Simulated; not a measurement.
# DMF alone in a box

A gas-phase reference: DMF in a box wide enough to part it from its images, to get its energy and shape.

Computed with an electronic-structure code (DFT PBE+D3(BJ), scalar-relativistic, plane waves, PAW, unless a step's input says otherwise).

## (1) The structure to begin with

Bond lengths: C1–N2 1.493 Å, N2–C3 1.470 Å, N2–C4 1.434 Å, C4–O5 1.251 Å, C1–H6 1.111 Å, C1–H7 1.094 Å, C1–H8 1.099 Å, C3–H9 1.116 Å, C3–H10 1.113 Å, C3–H11 1.090 Å, C4–H12 1.057 Å. Angles (14 of 18 angles, heavy atoms first): C1–N2–C3 118.8°, C1–N2–C4 119.0°, C3–N2–C4 122.2°, N2–C4–O5 118.9°, N2–C1–H6 107.7°, N2–C1–H7 111.9°, N2–C1–H8 109.7°, N2–C3–H9 108.9°, N2–C3–H10 109.4°, N2–C3–H11 114.1°, N2–C4–H12 119.7°, O5–C4–H12 121.4°, H6–C1–H7 108.9°, H6–C1–H8 109.2°.

Structure file:

```xyz
12

C     8.6210    7.4386    8.0949
N     7.2354    7.2646    7.5683
C     6.4321    6.1302    8.0468
C     6.7319    8.2070    6.6116
O     5.5667    8.0648    6.1784
H     8.6707    8.4304    8.5938
H     8.8814    6.6632    8.8216
H     9.3391    7.4169    7.2630
H     5.5000    6.5209    8.5199
H     6.1279    5.5003    7.1810
H     6.9412    5.5000    8.7757
H     7.3410    9.0119    6.2982
```

## (2) Relaxing the molecule

The input, input.yaml:

```yaml
crystal:
  lattice:
    - [14.8390846463, 0.0, 0.0]
    - [0.0, 14.5118620147, 0.0]
    - [0.0, 0.0, 15.0]
  atoms:
    - { symbol: C, position: [0.5809688058, 0.5125859303, 0.5396626531] }
    - { symbol: "N", position: [0.4875873645, 0.5005981019, 0.5045517079] }
    - { symbol: C, position: [0.4334551651, 0.4224248824, 0.536451237] }
    - { symbol: C, position: [0.4536571806, 0.5655350204, 0.440775893] }
    - { symbol: O, position: [0.3751367044, 0.5557414859, 0.4118937822] }
    - { symbol: H, position: [0.5843147754, 0.580929944, 0.5729225957] }
    - { symbol: H, position: [0.5985162231, 0.4591544483, 0.5881062178] }
    - { symbol: H, position: [0.6293571921, 0.5110926399, 0.4841976584] }
    - { symbol: H, position: [0.3706428079, 0.4493466301, 0.5679914907] }
    - { symbol: H, position: [0.4129572698, 0.3790182625, 0.4787337409] }
    - { symbol: H, position: [0.4677665706, 0.3790002961, 0.5850496317] }
    - { symbol: H, position: [0.4947037759, 0.6209997039, 0.4198826149] }
  symmetry: { detect: false }
basis:
  ecutwfc: 420
kpoints:
  mp_grid: { grid: [1, 1, 1] }
hamiltonian:
  xc: pbe
  dispersion: d3bj
scf:
  occupations: { method: gaussian, width: 0.005 }
output:
  forces: true
  eigenvalues: true
relax:
  adjacent_minimum: "off"
  f_tol: 0.01
  max_steps: 120
```

Command:

```console
$ dft run input.yaml --threads 4 --pin off --max-ram 11264MiB --backend cpu --events-out ev --progress --plain --runs-dir out
```

Output:

```text
Warning: RAYON_NUM_THREADS=4 ignored (pool sized by the plan → 4); use --threads N
Engine: dft, x86_64-unknown-linux-gnu
Pseudopotentials: kind: paw
Pseudopotential: C, paw, valence charge 4, recommended cutoff 420 eV (normal), C.paw
Pseudopotential: N, paw, valence charge 5, recommended cutoff 420 eV (normal), N.paw
Pseudopotential: O, paw, valence charge 6, recommended cutoff 420 eV (normal), O.paw
Pseudopotential: H, paw, valence charge 1, recommended cutoff 420 eV (normal), H.paw
Functional definition: PBE
  parameter kappa = 0.804
  parameter beta = 0.06672455060314922
  exchange = pbe_x(kappa = kappa, mu = beta*pi^2/3)
  correlation = pbe_c(beta = beta)
Crystal: 12 atoms, lattice volume = 3230.141 Å³
Basis set: ecut = 420 eV, 63079 PW (Γ), exchange–correlation on 200×200×216 points (8 copies of the dense FFT grid, shifted against one another)
Bands: 27, of which v1, the nominal top of the filled ones, is band 15 counted from 1 (14 counted from 0)
Symmetry: 1 space group operations
k-points: 1
Non-local potential: C, projectors of the file, l = 0: 2, l = 1: 2, l = 2: 1
Non-local potential: N, projectors of the file, l = 0: 2, l = 1: 2, l = 2: 1
Non-local potential: O, projectors of the file, l = 0: 2, l = 1: 2, l = 2: 1
Non-local potential: H, projectors of the file, l = 0: 2, l = 1: 1
PAW form: soft (Blöchl's): semilocal exchange-correlation on the pseudo side does not see the compensation charge
PAW one-centre angular grid: C, 110 points (default); XC on 64 Gauss nodes
PAW one-centre angular grid: N, 110 points (default); XC on 64 Gauss nodes
PAW one-centre angular grid: O, 110 points (default); XC on 64 Gauss nodes
PAW one-centre angular grid: H, 110 points (default); XC on 64 Gauss nodes
Initial density: superposition of atomic densities (neutral atoms: chi_scale 0, normalization atom), corrected by the library's trained network
Initial wavefunctions: pseudopotential atomic-orbital guess
Functional: x = pbe(κ = 0.804, μ = 0.2195149727645171), c = pbe(β = 0.06672455060314922)
SCF iter   1: F=—  HF=-1816.003624 eV  |F-HF|=—  |Δ(HF+E_count)|=         —  Δρ=2.35e-3  dr2=2.60e-1  ethr=1.77e-3  ⟨swp⟩=11.0  Hψ=229  notcnv=0  defer=1
preconditioner: auto → Resta (q_TF=auto, 1.251 Å⁻¹)  ε∞=1.1  [insulator: Δε(μ)=4.389 eV  Ē_g=10.307 eV  σ=0.005 eV  W_gap=1.00  n_scr=92 (ndim 8)  ℏωp=3.1 eV  f_vac=0.895  D(μ)=0.00/eV (n_scr^D=0)  ε∞_Penn≈1.1  vacuum switching on, ρ_ref=7.7e-3 e/Å³]
SCF iter   2: F=—  HF=-1815.986491 eV  |F-HF|=—  |Δ(HF+E_count)|=   1.71e-2  Δρ=2.69e-3  dr2=2.22e-1  ethr=8.68e-4  ⟨swp⟩=3.0  Hψ=60  notcnv=0  defer=4
SCF iter   3: F=—  HF=-1815.948412 eV  |F-HF|=—  |Δ(HF+E_count)|=   3.81e-2  Δρ=6.77e-4  dr2=1.94e-2  ethr=7.39e-4  ⟨swp⟩=2.0  Hψ=39  notcnv=0  defer=4
SCF iter   4: F=—  HF=-1815.950299 eV  |F-HF|=—  |Δ(HF+E_count)|=   1.89e-3  Δρ=2.56e-4  dr2=2.31e-3  ethr=6.45e-5  ⟨swp⟩=6.0  Hψ=66  notcnv=0  defer=4
SCF iter   5: F=—  HF=-1815.952010 eV  |F-HF|=—  |Δ(HF+E_count)|=   1.71e-3  Δρ=7.40e-5  dr2=1.68e-4  ethr=7.69e-6  ⟨swp⟩=6.0  Hψ=70  notcnv=0  defer=4
SCF iter   6: F=—  HF=-1815.952303 eV  |F-HF|=—  |Δ(HF+E_count)|=   2.93e-4  Δρ=2.68e-5  dr2=1.78e-5  ethr=5.61e-7  ⟨swp⟩=6.0  Hψ=69  notcnv=0  defer=4
iter 7 did not close the SCF: its close was put off until two iterations running show no level that it waits for move by more than its bar (scf_convergence_deferred on its scf_iter line)
SCF iter   7: F=-1815.952352 eV  HF=-1815.952344 eV  |F-HF|=7.80e-6  |Δ(HF+E_count)|=   4.15e-5  Δρ=9.85e-6  dr2=1.73e-6  ethr=8.33e-9  ⟨swp⟩=30.0  Hψ=283  notcnv=0
iter 8 did not close the SCF: its close was put off until two iterations running show no level that it waits for move by more than its bar (scf_convergence_deferred on its scf_iter line)
SCF iter   8: F=-1815.952352 eV  HF=-1815.952352 eV  |F-HF|=1.25e-7  |Δ(HF+E_count)|=   7.94e-6  Δρ=1.72e-6  dr2=4.95e-8  ethr=5.77e-9  ⟨swp⟩=20.0  Hψ=202  notcnv=0
SCF iter   9: F=-1815.952352 eV  HF=-1815.952352 eV  |F-HF|=5.56e-9  |Δ(HF+E_count)|=   1.26e-7  Δρ=4.88e-7  dr2=6.90e-9  ethr=1.65e-10  ⟨swp⟩=8.0  Hψ=128  notcnv=0
SCF 1 converged in 9 iterations: F = -1815.952352 eV  dr2 = 6.90e-9
relax step   1: F+E_penalty+E_count = -1815.95235228 eV  Δ(F+E_penalty+E_count) = +0.000e0 eV  max|allowed force component| = 3.878e0 eV/Å  Δτ_max = 0.0000 Å  (9 SCF iters, dr2 threshold 2.50e-6 eV, accepted)
Initial density: handed on by an earlier stage of this run
Initial wavefunctions: those handed on with the density
iter 1 solved again at ethr=2.33e-4 eV; its pass at ethr=3.10e-3 eV (dr2=6.99e-2 eV) is discarded
SCF iter   1: F=—  HF=-1816.250063 eV  |F-HF|=—  |Δ(HF+E_count)|=         —  Δρ=2.29e-3  dr2=7.49e-2  ethr=2.33e-4  ⟨swp⟩=3.0  Hψ=116  notcnv=0  defer=4
preconditioner: auto → Resta (q_TF=auto, 1.251 Å⁻¹)  ε∞=1.1  [insulator: Δε(μ)=4.766 eV  Ē_g=11.408 eV  σ=0.005 eV  W_gap=1.00  n_scr=92 (ndim 8)  ℏωp=3.3 eV  f_vac=0.934  D(μ)=0.00/eV (n_scr^D=0)  ε∞_Penn≈1.1  vacuum switching on, ρ_ref=9.4e-3 e/Å³]
SCF iter   2: F=—  HF=-1816.238778 eV  |F-HF|=—  |Δ(HF+E_count)|=   1.13e-2  Δρ=9.41e-4  dr2=1.02e-2  ethr=2.33e-4  ⟨swp⟩=3.0  Hψ=49  notcnv=0  defer=4
SCF iter   3: F=—  HF=-1816.239443 eV  |F-HF|=—  |Δ(HF+E_count)|=   6.65e-4  Δρ=3.69e-4  dr2=1.61e-3  ethr=3.39e-5  ⟨swp⟩=4.0  Hψ=59  notcnv=0  defer=4
SCF iter   4: F=—  HF=-1816.239677 eV  |F-HF|=—  |Δ(HF+E_count)|=   2.35e-4  Δρ=5.96e-5  dr2=6.69e-5  ethr=5.36e-6  ⟨swp⟩=5.0  Hψ=64  notcnv=0  defer=4
SCF iter   5: F=-1816.239653 eV  HF=-1816.239696 eV  |F-HF|=4.30e-5  |Δ(HF+E_count)|=   1.83e-5  Δρ=3.88e-5  dr2=5.13e-5  ethr=2.23e-7  ⟨swp⟩=21.0  Hψ=297  notcnv=0
SCF 2 converged in 5 iterations: F = -1816.239653 eV  dr2 = 5.13e-5
relax step   2: F+E_penalty+E_count = -1816.23965269 eV  Δ(F+E_penalty+E_count) = -2.873e-1 eV  max|allowed force component| = 1.626e0 eV/Å  Δτ_max = 0.0715 Å  (5 SCF iters, dr2 threshold 1.00e-4 eV, accepted)
SCF iter   1: F=—  HF=-1816.249844 eV  |F-HF|=—  |Δ(HF+E_count)|=         —  Δρ=1.91e-3  dr2=4.95e-2  ethr=2.17e-3  ⟨swp⟩=4.0  Hψ=75  notcnv=0  defer=4
preconditioner: auto → Resta (q_TF=auto, 1.251 Å⁻¹)  ε∞=1.1  [insulator: Δε(μ)=4.852 eV  Ē_g=11.455 eV  σ=0.005 eV  W_gap=1.00  n_scr=92 (ndim 8)  ℏωp=3.3 eV  f_vac=0.934  D(μ)=0.00/eV (n_scr^D=0)  ε∞_Penn≈1.1  vacuum switching on, ρ_ref=9.5e-3 e/Å³]
SCF iter   2: F=—  HF=-1816.240923 eV  |F-HF|=—  |Δ(HF+E_count)|=   8.92e-3  Δρ=8.92e-4  dr2=8.68e-3  ethr=1.65e-4  ⟨swp⟩=3.0  Hψ=62  notcnv=0  defer=4
SCF iter   3: F=—  HF=-1816.242358 eV  |F-HF|=—  |Δ(HF+E_count)|=   1.43e-3  Δρ=3.95e-4  dr2=4.22e-3  ethr=2.89e-5  ⟨swp⟩=5.0  Hψ=58  notcnv=0  defer=4
SCF iter   4: F=—  HF=-1816.241867 eV  |F-HF|=—  |Δ(HF+E_count)|=   4.91e-4  Δρ=2.12e-4  dr2=1.28e-3  ethr=1.41e-5  ⟨swp⟩=3.0  Hψ=51  notcnv=0  defer=4
SCF iter   5: F=—  HF=-1816.241653 eV  |F-HF|=—  |Δ(HF+E_count)|=   2.15e-4  Δρ=5.35e-5  dr2=5.25e-5  ethr=4.28e-6  ⟨swp⟩=5.0  Hψ=43  notcnv=0  defer=4
SCF iter   6: F=-1816.241658 eV  HF=-1816.241659 eV  |F-HF|=1.14e-6  |Δ(HF+E_count)|=   6.62e-6  Δρ=1.53e-5  dr2=4.55e-6  ethr=1.75e-7  ⟨swp⟩=19.0  Hψ=197  notcnv=0
SCF 3 converged in 6 iterations: F = -1816.241658 eV  dr2 = 4.55e-6
relax step   3: F+E_penalty+E_count = -1816.24165807 eV  Δ(F+E_penalty+E_count) = -2.005e-3 eV  max|allowed force component| = 1.024e0 eV/Å  Δτ_max = 0.0938 Å  (6 SCF iters, dr2 threshold 1.00e-4 eV, accepted)
[... 7 lines left out ...]
relax step   4: F+E_penalty+E_count = -1816.28489905 eV  Δ(F+E_penalty+E_count) = -4.324e-2 eV  max|allowed force component| = 3.571e-1 eV/Å  Δτ_max = 0.0807 Å  (5 SCF iters, dr2 threshold 1.00e-4 eV, accepted)
[... 6 lines left out ...]
relax step   5: F+E_penalty+E_count = -1816.28806530 eV  Δ(F+E_penalty+E_count) = -3.166e-3 eV  max|allowed force component| = 9.533e-2 eV/Å  Δτ_max = 0.0119 Å  (4 SCF iters, dr2 threshold 1.55e-5 eV, accepted)
[... 11 lines left out ...]
relax step   6: F+E_penalty+E_count = -1816.28866855 eV  Δ(F+E_penalty+E_count) = -6.033e-4 eV  max|allowed force component| = 3.807e-2 eV/Å  Δτ_max = 0.0077 Å  (7 SCF iters, dr2 threshold 6.48e-7 eV, accepted)
[... 11 lines left out ...]
relax step   7: F+E_penalty+E_count = -1816.28876509 eV  Δ(F+E_penalty+E_count) = -9.653e-5 eV  max|allowed force component| = 1.567e-2 eV/Å  Δτ_max = 0.0039 Å  (7 SCF iters, dr2 threshold 1.03e-7 eV, accepted)
SCF iter   1: F=—  HF=-1816.288799 eV  |F-HF|=—  |Δ(HF+E_count)|=         —  Δρ=6.00e-5  dr2=4.89e-5  ethr=1.56e-6  ⟨swp⟩=3.0  Hψ=73  notcnv=0  defer=4
preconditioner: auto → Resta (q_TF=auto, 1.251 Å⁻¹)  ε∞=1.1  [insulator: Δε(μ)=4.927 eV  Ē_g=11.448 eV  σ=0.005 eV  W_gap=1.00  n_scr=92 (ndim 8)  ℏωp=3.3 eV  f_vac=0.934  D(μ)=0.00/eV (n_scr^D=0)  ε∞_Penn≈1.1  vacuum switching on, ρ_ref=9.5e-3 e/Å³]
SCF iter   2: F=—  HF=-1816.288784 eV  |F-HF|=—  |Δ(HF+E_count)|=   1.50e-5  Δρ=2.53e-5  dr2=6.87e-6  ethr=1.63e-7  ⟨swp⟩=3.0  Hψ=58  notcnv=0  defer=4
SCF iter   3: F=—  HF=-1816.288787 eV  |F-HF|=—  |Δ(HF+E_count)|=   2.38e-6  Δρ=1.42e-5  dr2=6.04e-6  ethr=2.29e-8  ⟨swp⟩=2.0  Hψ=46  notcnv=0  defer=4
SCF iter   4: F=—  HF=-1816.288786 eV  |F-HF|=—  |Δ(HF+E_count)|=   9.34e-7  Δρ=5.04e-6  dr2=4.64e-7  ethr=2.01e-8  ⟨swp⟩=3.0  Hψ=46  notcnv=0  defer=4
SCF iter   5: F=-1816.288786 eV  HF=-1816.288786 eV  |F-HF|=4.62e-8  |Δ(HF+E_count)|=   1.46e-7  Δρ=1.36e-6  dr2=2.47e-8  ethr=3.33e-10  ⟨swp⟩=12.0  Hψ=167  notcnv=0
SCF 8 converged in 5 iterations: F = -1816.288786 eV  dr2 = 2.47e-8
relax step   8: F+E_penalty+E_count = -1816.28878596 eV  Δ(F+E_penalty+E_count) = -2.087e-5 eV  max|allowed force component| = 3.686e-3 eV/Å  Δτ_max = 0.0021 Å  (5 SCF iters, accepted)
SCF converged after 5 iterations
Free energy (F): -1816.288786 eV
Harris-Foulkes:  -1816.288786 eV  (|F-HF|=4.62e-8)
Internal energy: -1816.288786 eV  (E = F + TS)
E sigma→0 (E₀):  -1816.288786 eV
Fermi energy:    -3.120336 eV
--- Per-component energies (eV) ---
  E_band       = -384.314871
  E_kinetic    = 676.145420
  E_local      = -5848.410250  (includes V_loc(G=0)·N_el)
  E_nonlocal   = 187.091598
  E_hartree    = 2554.330532
  E_xc         = -338.634669
  E_vxc        = -426.797498  (∫ρ·V_xc dr)
  E_paw        = -588.067846  (= ΣΔE_a)
  E_vpaw       = -80.998894  (= ΣTr[D̂ρ^β])
  E_aug_tail   = -0.007153  (compensation charges beyond the density's cutoff)
  E_ewald      = 1541.487670
  E_disp       = -0.224088  (pairwise vdW)
  E_smearing   = -0.000000  (= −TS)
  E_closure    = 0.000000  (closes the sum)
  Σ components = -1816.288786   (vs F -1816.288786, Δ=0.00e0)
--- Forces (eV/Å), atoms counted from 1 ---
  atom   1  C      0.00258219     0.00113878     0.00026414
  atom   2  N     -0.00368027    -0.00297665     0.00025034
  atom   3  C      0.00043642     0.00274961    -0.00032053
  atom   4  C      0.00000724    -0.00266190     0.00076023
  atom   5  O      0.00008564    -0.00062404    -0.00007936
  atom   6  H     -0.00023207    -0.00026426     0.00071969
  atom   7  H      0.00026405    -0.00075988    -0.00057743
  atom   8  H     -0.00071728     0.00081513    -0.00020920
  atom   9  H     -0.00033879    -0.00020585     0.00075973
  atom  10  H     -0.00052636    -0.00018468     0.00004505
  atom  11  H      0.00037256    -0.00040361     0.00000336
  atom  12  H      0.00181536     0.00345377    -0.00155881
  max |Σ_I F_I| component: 7.64e-5 eV/Å
--- Band table (eV) ---
  k-point 0: bands = ["-25.5257", "-23.2672", "-18.0997", "-17.2381", "-13.8336", "-12.5408", "-11.5369", "-11.3089", "-9.9809", "-9.9566", "-9.5010", "-9.3418", "-8.7932", "-5.6487", "-5.5842", "-0.6564", "-0.5806", "0.1159", "0.2675", "0.3978", "0.4549", "0.5462", "0.6536", "0.8246", "0.9122", "1.0471", "1.1039"]
--- Relaxed structure (8 steps of the walk, 8 accepted, 0 SCFs on fresh bases) ---
  F+E_penalty+E_count = -1816.28878596 eV   max|allowed force component| = 3.686e-3 eV/Å
  atoms:
    - { symbol: C, position: [0.5790951179754581, 0.5148468394712411, 0.5379810689648241] }
    - { symbol: N, position: [0.4877449026505164, 0.5009771891656497, 0.5046496238006707] }
    - { symbol: C, position: [0.4322546378915386, 0.4242225224162239, 0.5349491218746562] }
    - { symbol: C, position: [0.45174947928011855, 0.5601687278544922, 0.4440949826731701] }
    - { symbol: O, position: [0.37561369430677477, 0.5536502088801903, 0.41291299815491916] }
    - { symbol: H, position: [0.5860021033958845, 0.5811892247809497, 0.572747875533163] }
    - { symbol: H, position: [0.5951340846788244, 0.46007616930272077, 0.5855324011369529] }
    - { symbol: H, position: [0.6291141901968231, 0.5120325990443093, 0.4839593859868425] }
    - { symbol: H, position: [0.370152135961312, 0.4494199237203298, 0.566538688484696] }
    - { symbol: H, position: [0.4124175018958005, 0.38040611751872777, 0.4785223943563354] }
    - { symbol: H, position: [0.47042922049461866, 0.38312966279154087, 0.5830596878037019] }
    - { symbol: H, position: [0.49935676647233057, 0.6163081607536254, 0.4252709945300674] }
```

It took 22 s on 4 threads of AMD EPYC 9R45 (Zen 5), shared host; peak memory 1.6 GiB.

| step | energy from step 1 (eV) | largest force component (eV/Å) |
| --- | --- | --- |
| 1 | 0.0000 | 3.8782 |
| 2 | -0.2873 | 1.6262 |
| 3 | -0.2893 | 1.0241 |
| 4 | -0.3325 | 0.3571 |
| 5 | -0.3357 | 0.0953 |
| 6 | -0.3363 | 0.0381 |
| 7 | -0.3364 | 0.0157 |
| 8 | -0.3364 | 0.0037 |

After: Bond lengths: C1–N2 1.459 Å, N2–C3 1.458 Å, N2–C4 1.359 Å, C4–O5 1.226 Å, C1–H6 1.100 Å, C1–H7 1.094 Å, C1–H8 1.100 Å, C3–H9 1.099 Å, C3–H10 1.099 Å, C3–H11 1.094 Å, C4–H12 1.115 Å. Angles (14 of 18 angles, heavy atoms first): C1–N2–C3 121.6°, C1–N2–C4 120.5°, C3–N2–C4 118.0°, N2–C4–O5 124.6°, N2–C1–H6 111.7°, N2–C1–H7 109.0°, N2–C1–H8 111.7°, N2–C3–H9 110.7°, N2–C3–H10 110.7°, N2–C3–H11 109.2°, N2–C4–H12 112.5°, O5–C4–H12 122.9°, H6–C1–H7 107.9°, H6–C1–H8 108.6°.

## (3) Outcome

| quantity | value |
| --- | --- |
| energy | -1816.2888 eV |
| shortest bond | 1.094 Å |
| gap between highest filled and lowest empty level | 4.93 eV |

What this shows: The run has no spin polarisation, as suits a closed shell.
